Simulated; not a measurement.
# W3C: one candidate structure

Where does W3C go from the start given, AlF3 type (R-3c, No. 167)?

Computed with an electronic-structure code (DFT PBE, scalar-relativistic, plane waves, PAW, unless a step's input says otherwise).

## Step 1: The starting structure

Symmetry: R-3c, No. 167, trigonal system. The conventional cell has a = 5.505 Å, b = 5.505 Å, c = 13.897 Å, α = 90.00°, β = 90.00°, γ = 120.00°. W (site symmetry 2) is surrounded by 2 C at 2.01 Å. Around C (site symmetry -3) lie 6 W at 2.01 Å.

Coordinates:

```
W C
1.0
     2.75268    1.58926    4.63243
    -2.75268    1.58926    4.63243
     0.00000   -3.17852    4.63243
W C
6 2
Direct
  0.17750 0.32250 0.75000
  0.75000 0.17750 0.32250
  0.32250 0.75000 0.17750
  0.82250 0.67750 0.25000
  0.25000 0.82250 0.67750
  0.67750 0.25000 0.82250
  0.50000 0.50000 0.50000
  0.00000 0.00000 0.00000
```

## Step 2: Quick check of gap, pressure and forces

Input file input.yaml:

```yaml
crystal:
  lattice:
    - [2.7526754291, 1.5892578999, 4.6324329706]
    - [-2.7526754291, 1.5892578999, 4.6324329706]
    - [0.0, -3.1785157999, 4.6324329706]
  atoms:
    - { symbol: W, position: [0.1775, 0.3225, 0.75] }
    - { symbol: W, position: [0.75, 0.1775, 0.3225] }
    - { symbol: W, position: [0.3225, 0.75, 0.1775] }
    - { symbol: W, position: [0.8225, 0.6775, 0.25] }
    - { symbol: W, position: [0.25, 0.8225, 0.6775] }
    - { symbol: W, position: [0.6775, 0.25, 0.8225] }
    - { symbol: C, position: [0.5, 0.5, 0.5] }
    - { symbol: C, position: [0.0, 0.0, 0.0] }
basis:
  ecutwfc: 420
kpoints:
  mp_grid: { grid: [6, 6, 6] }
hamiltonian:
  xc: pbe
scf:
  occupations: { method: gaussian, width: 0.1 }
  lower_state_search: "off"
output:
  forces: true
  stress: true
  eigenvalues: true
```

The run is started by

```console
> dft run input.yaml --threads 1 --pin off --max-ram 2560MiB --backend cpu --events-out ev --progress --plain --runs-dir out
```

Standard output, shortened:

```text
[...]
SCF converged after 6 iterations
Free energy (F): -62804.058226 eV
[...]
E sigma→0 (E₀):  -62804.041387 eV
Entropy (-TS):   -0.033677 eV (-4.210 meV/atom)
Fermi energy:    18.398976 eV
[...]
--- Forces (eV/Å), atoms counted from 1 ---
  atom   1  W     -2.72527705     0.00000000     0.00000000
  atom   2  W      1.36263853    -2.36015916    -0.00000000
  atom   3  W      1.36263853     2.36015916     0.00000000
  atom   4  W      2.72527705     0.00000000     0.00000000
  atom   5  W     -1.36263853     2.36015916     0.00000000
  atom   6  W     -1.36263853    -2.36015916    -0.00000000
  atom   7  C     -0.00000000     0.00000000     0.00000000
  atom   8  C     -0.00000000    -0.00000000     0.00000000
[...]
--- Stress (GPa, compression-positive) ---
       17.661733       0.000000       0.000000
        0.000000      17.661733       0.000000
       -0.000000       0.000000      16.762156
  P = ⅓ Tr σ = 17.3619 GPa (173.619 kbar)
--- Band table (eV; the first three rows and the last of 32) ---
[...]
```

It took 20 s on 1 thread of an x86-64 CPU, shared host; peak memory 0.49 GiB.

From the probe: pressure 17.4 GPa, largest force 2.73 eV/Å, gap on this mesh none (metal). Stress or forces are large, so a loose relaxation on a coarse mesh comes first.

## Step 3: Rough relaxation on the coarse mesh

input.yaml: that of step 2 with these lines changed.

```diff
@@ -27 +27,6 @@
   eigenvalues: true
+relax:
+  adjacent_minimum: "off"
+  f_tol: 0.04
+  max_steps: 70
+  cell: { stress_tol: 0.4 }
```

The run is started by

```console
> dft run input.yaml --threads 1 --pin off --max-ram 2560MiB --backend cpu --events-out ev --progress --plain --runs-dir out
```

Standard output:

```text
Warning: RAYON_NUM_THREADS=1 ignored (pool sized by the plan → 1); use --threads N
Engine: dft, x86_64-unknown-linux-gnu
Pseudopotentials: kind: paw
Pseudopotential: W, paw, valence charge 14, recommended cutoff 420 eV (normal), W.paw
Pseudopotential: C, paw, valence charge 4, recommended cutoff 420 eV (normal), C.paw
Functional definition: PBE
  parameter kappa = 0.804
  parameter beta = 0.06672455060314922
  exchange = pbe_x(kappa = kappa, mu = beta*pi^2/3)
  correlation = pbe_c(beta = beta)
Crystal: 8 atoms, lattice volume = 121.593 Å³
Basis set: ecut = 420 eV, 2373 PW (Γ), exchange–correlation on 80×80×80 points (8 copies of the dense FFT grid, shifted against one another)
Bands: 56, of which v1, the nominal top of the filled ones, is band 46 counted from 1 (45 counted from 0)
Symmetry: 12 space group operations
Space group: R-3c (ITA 167), of the structure as read, at distance tolerance 5.0e-5 Å
k-points: 32 of 216
Non-local potential: W, projectors of the file, l = 0: 3, l = 1: 2, l = 2: 2, l = 3: 1
Non-local potential: C, projectors of the file, l = 0: 2, l = 1: 2, l = 2: 1
PAW form: soft (Blöchl's): semilocal exchange-correlation on the pseudo side does not see the compensation charge
PAW one-centre angular grid: W, 590 points (default); XC on 64 Gauss nodes
PAW one-centre angular grid: C, 110 points (default); XC on 64 Gauss nodes
Initial density: superposition of atomic densities (neutral atoms: chi_scale 0, normalization atom), corrected by the library's trained network
Initial wavefunctions: pseudopotential atomic-orbital guess
Functional: x = pbe(κ = 0.804, μ = 0.2195149727645171), c = pbe(β = 0.06672455060314922)
SCF iter   1: F=—  HF=-62804.059117 eV  |F-HF|=—  |Δ(HF+E_count)|=         —  Δρ=5.51e-3  dr2=1.89e-2  ethr=1.77e-3  ⟨swp⟩=5.7  Hψ=6793  notcnv=0
preconditioner: auto → Kerker (q_TF=auto, 2.604 Å⁻¹)  [metal: Δε(μ)=0.037 eV  Ē_g=6.037 eV  σ=0.100 eV  W_gap=0.20  n_scr=26 (ndim 8)  ℏωp=22.3 eV  f_vac=0.000  D(μ)=6.74/eV (n_scr^D=58)]
SCF iter   2: F=—  HF=-62804.058105 eV  |F-HF|=—  |Δ(HF+E_count)|=   1.01e-3  Δρ=3.13e-3  dr2=6.04e-3  ethr=2.05e-5  ⟨swp⟩=2.0  Hψ=2708  notcnv=0
SCF iter   3: F=—  HF=-62804.058228 eV  |F-HF|=—  |Δ(HF+E_count)|=   1.23e-4  Δρ=3.61e-4  dr2=1.80e-4  ethr=6.57e-6  ⟨swp⟩=2.2  Hψ=2611  notcnv=0
SCF iter   4: F=—  HF=-62804.058240 eV  |F-HF|=—  |Δ(HF+E_count)|=   1.27e-5  Δρ=1.15e-4  dr2=3.21e-5  ethr=1.96e-7  ⟨swp⟩=2.0  Hψ=2300  notcnv=0
SCF iter   5: F=—  HF=-62804.058226 eV  |F-HF|=—  |Δ(HF+E_count)|=   1.46e-5  Δρ=3.62e-5  dr2=2.76e-6  ethr=3.49e-8  ⟨swp⟩=2.0  Hψ=2205  notcnv=0
SCF iter   6: F=-62804.058226 eV  HF=-62804.058226 eV  |F-HF|=4.45e-8  |Δ(HF+E_count)|=   1.60e-7  Δρ=7.93e-6  dr2=6.66e-8  ethr=1.09e-10  ⟨swp⟩=8.9  Hψ=8457  notcnv=0
SCF 1 converged in 6 iterations: F = -62804.058226 eV  dr2 = 6.66e-8
relax step   1: F+E_penalty+E_count = -62804.05822582 eV  Δ(F+E_penalty+E_count) = +0.000e0 eV  max|allowed force component| = 2.725e0 eV/Å  Δτ_max = 0.0000 Å  P = +17.362 GPa  Ω = 121.593 Å³  (6 SCF iters, dr2 threshold 1.00e-7 eV, accepted)
Crystal: 8 atoms, lattice volume = 125.117 Å³
Basis set: ecut = 420 eV, 2451 PW (Γ), exchange–correlation on 80×80×80 points (8 copies of the dense FFT grid, shifted against one another)
Initial density: handed on by an earlier stage of this run
Initial wavefunctions: those handed on with the density
iter 1 solved again at ethr=1.21e-3 eV; its pass at ethr=3.10e-3 eV (dr2=1.11e0 eV) is discarded
SCF iter   1: F=—  HF=-62807.238943 eV  |F-HF|=—  |Δ(HF+E_count)|=         —  Δρ=2.95e-2  dr2=1.11e0  ethr=1.21e-3  ⟨swp⟩=1.0  Hψ=9368  notcnv=0
preconditioner: auto → Kerker (q_TF=auto, 2.592 Å⁻¹)  [metal: Δε(μ)=0.019 eV  Ē_g=5.745 eV  σ=0.100 eV  W_gap=0.11  n_scr=32 (ndim 8)  ℏωp=22.0 eV  f_vac=0.000  D(μ)=4.26/eV (n_scr^D=26)]
SCF iter   2: F=—  HF=-62807.057515 eV  |F-HF|=—  |Δ(HF+E_count)|=   1.81e-1  Δρ=1.55e-2  dr2=3.04e-1  ethr=1.21e-3  ⟨swp⟩=2.0  Hψ=2575  notcnv=0
SCF iter   3: F=—  HF=-62806.994324 eV  |F-HF|=—  |Δ(HF+E_count)|=   6.32e-2  Δρ=2.68e-3  dr2=9.54e-3  ethr=3.30e-4  ⟨swp⟩=2.0  Hψ=2933  notcnv=0  defer=18
SCF iter   4: F=—  HF=-62806.992588 eV  |F-HF|=—  |Δ(HF+E_count)|=   1.74e-3  Δρ=4.31e-4  dr2=2.72e-4  ethr=1.04e-5  ⟨swp⟩=2.1  Hψ=2440  notcnv=0  defer=18
SCF iter   5: F=—  HF=-62806.992580 eV  |F-HF|=—  |Δ(HF+E_count)|=   8.22e-6  Δρ=1.13e-4  dr2=2.42e-5  ethr=2.95e-7  ⟨swp⟩=2.0  Hψ=2402  notcnv=0  defer=18
SCF iter   6: F=—  HF=-62806.992577 eV  |F-HF|=—  |Δ(HF+E_count)|=   2.67e-6  Δρ=2.72e-5  dr2=1.14e-6  ethr=2.63e-8  ⟨swp⟩=2.0  Hψ=2252  notcnv=0  defer=18
SCF iter   7: F=-62806.992577 eV  HF=-62806.992577 eV  |F-HF|=1.12e-8  |Δ(HF+E_count)|=   7.58e-8  Δρ=6.44e-6  dr2=5.86e-8  ethr=8.70e-10  ⟨swp⟩=9.7  Hψ=7069  notcnv=0
SCF 2 converged in 7 iterations: F = -62806.992577 eV  dr2 = 5.86e-8
relax step   2: F+E_penalty+E_count = -62806.99257677 eV  Δ(F+E_penalty+E_count) = -2.934e0 eV  max|allowed force component| = 1.740e0 eV/Å  Δτ_max = 0.1990 Å  P = -9.539 GPa  Ω = 125.117 Å³  energy of the carried Pulay correction = -3.162e-3 eV  (7 SCF iters, dr2 threshold 8.00e-7 eV, accepted)
Crystal: 8 atoms, lattice volume = 117.500 Å³
Basis set: ecut = 420 eV, 2283 PW (Γ), exchange–correlation on 80×80×80 points (8 copies of the dense FFT grid, shifted against one another)
iter 1 solved again at ethr=4.57e-4 eV; its pass at ethr=3.10e-3 eV (dr2=4.20e-1 eV) is discarded
SCF iter   1: F=—  HF=-62809.349681 eV  |F-HF|=—  |Δ(HF+E_count)|=         —  Δρ=2.15e-2  dr2=4.20e-1  ethr=4.57e-4  ⟨swp⟩=1.0  Hψ=9948  notcnv=0
preconditioner: auto → Kerker (q_TF=auto, 2.619 Å⁻¹)  [metal: Δε(μ)=0.009 eV  Ē_g=6.081 eV  σ=0.100 eV  W_gap=0.05  n_scr=26 (ndim 8)  ℏωp=22.7 eV  f_vac=0.000  D(μ)=4.01/eV (n_scr^D=26)]
SCF iter   2: F=—  HF=-62809.290888 eV  |F-HF|=—  |Δ(HF+E_count)|=   5.88e-2  Δρ=1.24e-2  dr2=1.53e-1  ethr=4.57e-4  ⟨swp⟩=1.0  Hψ=1792  notcnv=0
SCF iter   3: F=—  HF=-62809.257296 eV  |F-HF|=—  |Δ(HF+E_count)|=   3.36e-2  Δρ=1.54e-3  dr2=3.45e-3  ethr=1.66e-4  ⟨swp⟩=2.0  Hψ=2429  notcnv=0
SCF iter   4: F=—  HF=-62809.256629 eV  |F-HF|=—  |Δ(HF+E_count)|=   6.67e-4  Δρ=4.24e-4  dr2=2.08e-4  ethr=3.76e-6  ⟨swp⟩=2.0  Hψ=2391  notcnv=0
SCF iter   5: F=—  HF=-62809.256602 eV  |F-HF|=—  |Δ(HF+E_count)|=   2.73e-5  Δρ=8.60e-5  dr2=8.71e-6  ethr=2.26e-7  ⟨swp⟩=2.0  Hψ=2423  notcnv=0
SCF iter   6: F=-62809.256601 eV  HF=-62809.256601 eV  |F-HF|=7.22e-8  |Δ(HF+E_count)|=   6.95e-7  Δρ=1.71e-5  dr2=3.19e-7  ethr=8.70e-10  ⟨swp⟩=8.2  Hψ=8176  notcnv=0
SCF 3 converged in 6 iterations: F = -62809.256601 eV  dr2 = 3.19e-7
relax step   3: F+E_penalty+E_count = -62809.25660075 eV  Δ(F+E_penalty+E_count) = -2.264e0 eV  max|allowed force component| = 1.102e0 eV/Å  Δτ_max = 0.1958 Å  P = -10.942 GPa  Ω = 117.500 Å³  energy of the carried Pulay correction = +3.790e-3 eV  (6 SCF iters, dr2 threshold 8.00e-7 eV, accepted)
[... 11 lines left out ...]
relax step   4: F+E_penalty+E_count = -62810.49281096 eV  Δ(F+E_penalty+E_count) = -1.236e0 eV  max|allowed force component| = 1.328e-1 eV/Å  Δτ_max = 0.1917 Å  P = +3.798 GPa  Ω = 107.418 Å³  energy of the carried Pulay correction = +1.371e-2 eV  (6 SCF iters, dr2 threshold 8.00e-7 eV, accepted)
[... 12 lines left out ...]
relax step   5: F+E_penalty+E_count = -62810.51038927 eV  Δ(F+E_penalty+E_count) = -1.758e-2 eV  max|allowed force component| = 5.955e-2 eV/Å  Δτ_max = 0.0168 Å  P = -0.235 GPa  Ω = 108.894 Å³  energy of the carried Pulay correction = +1.220e-2 eV  (6 SCF iters, dr2 threshold 8.00e-7 eV, accepted)
[... 12 lines left out ...]
relax step   6: F+E_penalty+E_count = -62810.51213658 eV  Δ(F+E_penalty+E_count) = -1.747e-3 eV  max|allowed force component| = 5.939e-3 eV/Å  Δτ_max = 0.0042 Å  P = +0.021 GPa  Ω = 108.758 Å³  energy of the carried Pulay correction = +1.234e-2 eV  (6 SCF iters, dr2 threshold 7.79e-7 eV, accepted)
Initial wavefunctions: pseudopotential atomic-orbital guess (no wavefunctions were taken with the density)
iter 1 solved again at ethr=2.67e-8 eV; its pass at ethr=3.10e-3 eV (dr2=2.46e-5 eV) is discarded
SCF iter   1: F=—  HF=-62810.504879 eV  |F-HF|=—  |Δ(HF+E_count)|=         —  Δρ=3.64e-4  dr2=1.92e-5  ethr=2.67e-8  ⟨swp⟩=3.5  Hψ=11972  notcnv=0
preconditioner: auto → Kerker (q_TF=auto, 2.653 Å⁻¹)  [metal: Δε(μ)=0.006 eV  Ē_g=6.391 eV  σ=0.100 eV  W_gap=0.03  n_scr=34 (ndim 8)  ℏωp=23.6 eV  f_vac=0.000  D(μ)=5.46/eV (n_scr^D=58)]
SCF iter   2: F=—  HF=-62810.504906 eV  |F-HF|=—  |Δ(HF+E_count)|=   2.70e-5  Δρ=1.94e-4  dr2=5.07e-6  ethr=2.08e-8  ⟨swp⟩=1.0  Hψ=1793  notcnv=0
SCF iter   3: F=—  HF=-62810.504907 eV  |F-HF|=—  |Δ(HF+E_count)|=   5.91e-7  Δρ=1.19e-5  dr2=4.86e-8  ethr=5.51e-9  ⟨swp⟩=3.0  Hψ=3540  notcnv=0
iter 4 did not close the SCF: its close was put off for the readings that it lacked (scf_convergence_deferred on its scf_iter line)
SCF iter   4: F=-62810.504907 eV  HF=-62810.504907 eV  |F-HF|=6.11e-10  |Δ(HF+E_count)|=   1.51e-8  Δρ=2.76e-6  dr2=4.02e-9  ethr=5.28e-11  ⟨swp⟩=2.0  Hψ=2329  notcnv=0
iter 5 did not close the SCF: its close was put off for the readings that it lacked (scf_convergence_deferred on its scf_iter line)
SCF iter   5: F=-62810.504907 eV  HF=-62810.504907 eV  |F-HF|=1.02e-10  |Δ(HF+E_count)|=  1.24e-10  Δρ=3.29e-7  dr2=1.24e-10  ethr=4.37e-12  ⟨swp⟩=2.0  Hψ=2481  notcnv=0
SCF iter   6: F=-62810.504907 eV  HF=-62810.504907 eV  |F-HF|=2.18e-11  |Δ(HF+E_count)|=  1.46e-11  Δρ=4.25e-8  dr2=1.94e-12  ethr=1.00e-12  ⟨swp⟩=2.3  Hψ=4506  notcnv=0
SCF 7 converged in 6 iterations: F = -62810.504907 eV  dr2 = 1.94e-12
relax step   7: F+E_penalty+E_count = -62810.50490654 eV  Δ(F+E_penalty+E_count) = +7.230e-3 eV  max|allowed force component| = 6.211e-3 eV/Å  Δτ_max = 0.0000 Å  P = -0.050 GPa  Ω = 108.758 Å³  stress off target by 1.77e-1 GPa  SCF on the basis re-selected at this cell (its energy is not comparable with the rows above)  (6 SCF iters)
basis re-selected at this cell: Δ(F+E_penalty+E_count) = +7.230e-3 eV, ΔP = -0.071 GPa vs the last step (what re-selecting the basis moved, of the pressure what is left beyond the Pulay correction that the steps carried, after the strain that the cell walked since its last selection, with what the two solves' SCF thresholds leave and, on support functions, any second-order correction that the steps lacked; it is no measure of the basis error at this ecutwfc). This SCF's stress stands 1.77e-1 GPa from its target on what of the cell is left free (relax.cell.stress_tol is 4.00e-1 GPa) and its largest allowed force component is 6.21e-3 eV/Å (relax.f_tol is 4.00e-2 eV/Å): within both
SCF converged after 6 iterations
Free energy (F): -62810.504907 eV
Harris-Foulkes:  -62810.504907 eV  (|F-HF|=2.18e-11)
Internal energy: -62810.477607 eV  (E = F + TS)
E sigma→0 (E₀):  -62810.491257 eV
Entropy (-TS):   -0.027300 eV (-3.412 meV/atom)
Fermi energy:    21.028559 eV
--- Per-component energies (eV) ---
  E_band       = -524.340487
  E_kinetic    = 2882.985534
  E_local      = -3950.004593  (includes V_loc(G=0)·N_el)
  E_nonlocal   = 54.312785
  E_hartree    = 1402.521450
  E_xc         = -1699.379642
  E_vxc        = -1554.068093  (∫ρ·V_xc dr)
  E_paw        = -51572.559918  (= ΣΔE_a)
  E_vpaw       = -762.608633  (= ΣTr[D̂ρ^β])
  E_aug_tail   = -0.000362  (compensation charges beyond the density's cutoff)
  E_ewald      = -9928.352861
  E_smearing   = -0.027300  (= −TS)
  E_closure    = 0.000000  (closes the sum)
  Σ components = -62810.504907   (vs F -62810.504907, Δ=0.00e0)
--- Forces (eV/Å), atoms counted from 1 ---
  atom   1  W     -0.00621121    -0.00000000     0.00000000
  atom   2  W      0.00310561    -0.00537907    -0.00000000
  atom   3  W      0.00310561     0.00537907     0.00000000
  atom   4  W      0.00621121     0.00000000    -0.00000000
  atom   5  W     -0.00310561     0.00537907     0.00000000
  atom   6  W     -0.00310561    -0.00537907    -0.00000000
  atom   7  C      0.00000000     0.00000000     0.00000000
  atom   8  C      0.00000000     0.00000000     0.00000000
  max |Σ_I F_I| component: 2.60e-18 eV/Å
--- Stress (GPa, compression-positive) ---
       -0.163399       0.000000       0.000000
        0.000000      -0.163399      -0.000000
        0.000000      -0.000000       0.176820
  P = ⅓ Tr σ = -0.0500 GPa (-0.500 kbar)
--- Band table (eV; the first three rows and the last of 32) ---
  k-point 0: bands = ["-53.0301", "-52.9516", "-52.9432", "-52.9432", "-52.9399", "-52.9399", "-17.8730", "-17.6879", "-17.6879", "-17.4509", "-17.4509", "-17.4374", "-17.4255", "-17.4093", "-17.3060", "-17.2216", "-17.2216", "-16.9446", "-16.9446", "-16.9234", "-16.9234", "-16.8446", "-16.8446", "-16.7886", "7.1061", "9.4835", "13.3347", "13.8438", "13.8438", "14.7061", "16.1298", "16.4482", "16.4482", "17.3425", "17.3425", "17.5601", "18.2631", "19.0706", "19.0706", "19.5651", "19.5651", "19.9828", "20.0418", "20.0967", "20.5786", "20.5786", "20.7793", "20.7793", "21.1369", "21.3092", "21.3092", "22.4286", "23.8308", "23.8308", "23.9841", "23.9841"]
  k-point 1: bands = ["-53.0242", "-52.9519", "-52.9478", "-52.9456", "-52.9402", "-52.9381", "-17.8608", "-17.7092", "-17.6831", "-17.5313", "-17.5046", "-17.3894", "-17.3157", "-17.3084", "-17.2707", "-17.2456", "-17.2268", "-16.9616", "-16.9603", "-16.9486", "-16.9377", "-16.8854", "-16.8504", "-16.8014", "7.2882", "9.3026", "13.5802", "13.6014", "14.0097", "15.2745", "15.8049", "16.0234", "16.2740", "17.0931", "17.2952", "17.7987", "18.1814", "18.9779", "19.0601", "19.1661", "19.3478", "19.7184", "20.0410", "20.0836", "20.3753", "20.6386", "20.8244", "20.9853", "21.1328", "21.5902", "21.7795", "22.6974", "23.5782", "23.7187", "24.4217", "24.8514"]
  k-point 2: bands = ["-53.0082", "-52.9660", "-52.9476", "-52.9457", "-52.9427", "-52.9378", "-17.8326", "-17.7539", "-17.6485", "-17.5638", "-17.4599", "-17.3552", "-17.3440", "-17.2544", "-17.2085", "-17.1935", "-17.1469", "-17.0633", "-17.0187", "-16.9842", "-16.9409", "-16.9376", "-16.8656", "-16.8298", "7.7508", "8.8637", "13.5317", "14.1757", "14.4446", "15.1045", "15.2041", "15.7642", "16.3185", "17.0809", "17.2466", "17.4559", "17.9600", "18.4507", "18.5973", "18.7001", "19.2862", "19.3869", "19.6575", "20.2601", "20.5943", "21.0307", "21.1459", "21.3573", "21.9136", "22.2905", "22.5575", "22.6009", "23.7406", "23.9953", "24.4311", "24.4718"]
  k-point 31: bands = ["-52.9910", "-52.9910", "-52.9415", "-52.9415", "-52.9415", "-52.9415", "-17.6276", "-17.6276", "-17.5270", "-17.5270", "-17.5270", "-17.5270", "-17.3329", "-17.3329", "-17.1718", "-17.1718", "-17.1186", "-17.1186", "-17.1186", "-17.1186", "-16.8960", "-16.8960", "-16.8960", "-16.8960", "8.2881", "8.2881", "14.0689", "14.0689", "14.8774", "14.8774", "14.8774", "14.8774", "17.4055", "17.4055", "18.0725", "18.0725", "18.1746", "18.1746", "18.1746", "18.1746", "19.3424", "19.3424", "19.7222", "19.7222", "19.7222", "19.7222", "22.9360", "22.9360", "22.9360", "22.9360", "22.9588", "22.9588", "23.5754", "23.5754", "23.5754", "23.5754"]
--- Relaxed structure (6 steps of the walk, 6 accepted, 1 SCFs on fresh bases) ---
  F+E_penalty+E_count = -62810.50490654 eV   max|allowed force component| = 6.211e-3 eV/Å   (the final SCF, on the basis selected at the relaxed cell)
  cell:  # Å, volume = 108.7583 Å³
    - [2.574275629923496, 1.4862587278875785, 4.737636315682604]
    - [-2.574275629923496, 1.4862587278875785, 4.737636315682604]
    - [3.6017588245472172e-34, -2.972517455826293, 4.7376363156665615]
  atoms:
    - { symbol: W, position: [0.07325961564495942, 0.4267403843550406, 0.7499999999999998] }
    - { symbol: W, position: [0.7499999999999999, 0.07325961564495942, 0.4267403843550406] }
    - { symbol: W, position: [0.4267403843550407, 0.75, 0.07325961564495942] }
    - { symbol: W, position: [0.9267403843550405, 0.5732596156449593, 0.24999999999999994] }
    - { symbol: W, position: [0.24999999999999967, 0.9267403843550402, 0.573259615644959] }
    - { symbol: W, position: [0.5732596156449595, 0.2500000000000003, 0.9267403843550406] }
    - { symbol: C, position: [0.4999999999999999, 0.4999999999999999, 0.4999999999999999] }
    - { symbol: C, position: [-1.3091366463913392e-18, 5.814496439482145e-19, 7.276870024321952e-19] }
```

Wall time 2.9 min (1 thread of an x86-64 CPU, shared host); peak memory 0.51 GiB.

Step by step:

| step | energy from step 1 (eV/cell) | largest force component (eV/Å) | pressure (GPa) | volume (Å³) |
| --- | --- | --- | --- | --- |
| 1 | 0.0000 | 2.7253 | 17.36 | 121.59 |
| 2 | -2.9344 | 1.7398 | -9.54 | 125.12 |
| 3 | -5.1984 | 1.1022 | -10.94 | 117.50 |
| 4 | -6.4346 | 0.1328 | 3.80 | 107.42 |
| 5 | -6.4522 | 0.0596 | -0.23 | 108.89 |
| 6 | -6.4539 | 0.0059 | 0.02 | 108.76 |
| 7 | -6.4467 | 0.0062 | -0.05 | 108.76 |

Step 1 is the start. Step 7 repeats the geometry before it on a plane-wave basis chosen anew for that cell, so its energy need not be comparable with the rows above.

Lengths and angles in the start's conventional setting:

|  | before | after | change |
| --- | --- | --- | --- |
| a (Å) | 5.505 | 5.149 | -6.5 % |
| b (Å) | 5.505 | 5.149 | -6.5 % |
| c (Å) | 13.897 | 14.213 | +2.3 % |
| volume (Å³/atom) | 15.20 | 13.59 | -10.6 % |
| shortest distance (Å) | 2.007 | 2.107 | +5.0 % |
| space group (0.01 Å) | R-3c | R-3c | same |

Forces and stress were held to the start's 12 operations: a distortion of lower symmetry was not tested.

(Continued in part 2 of 2.)
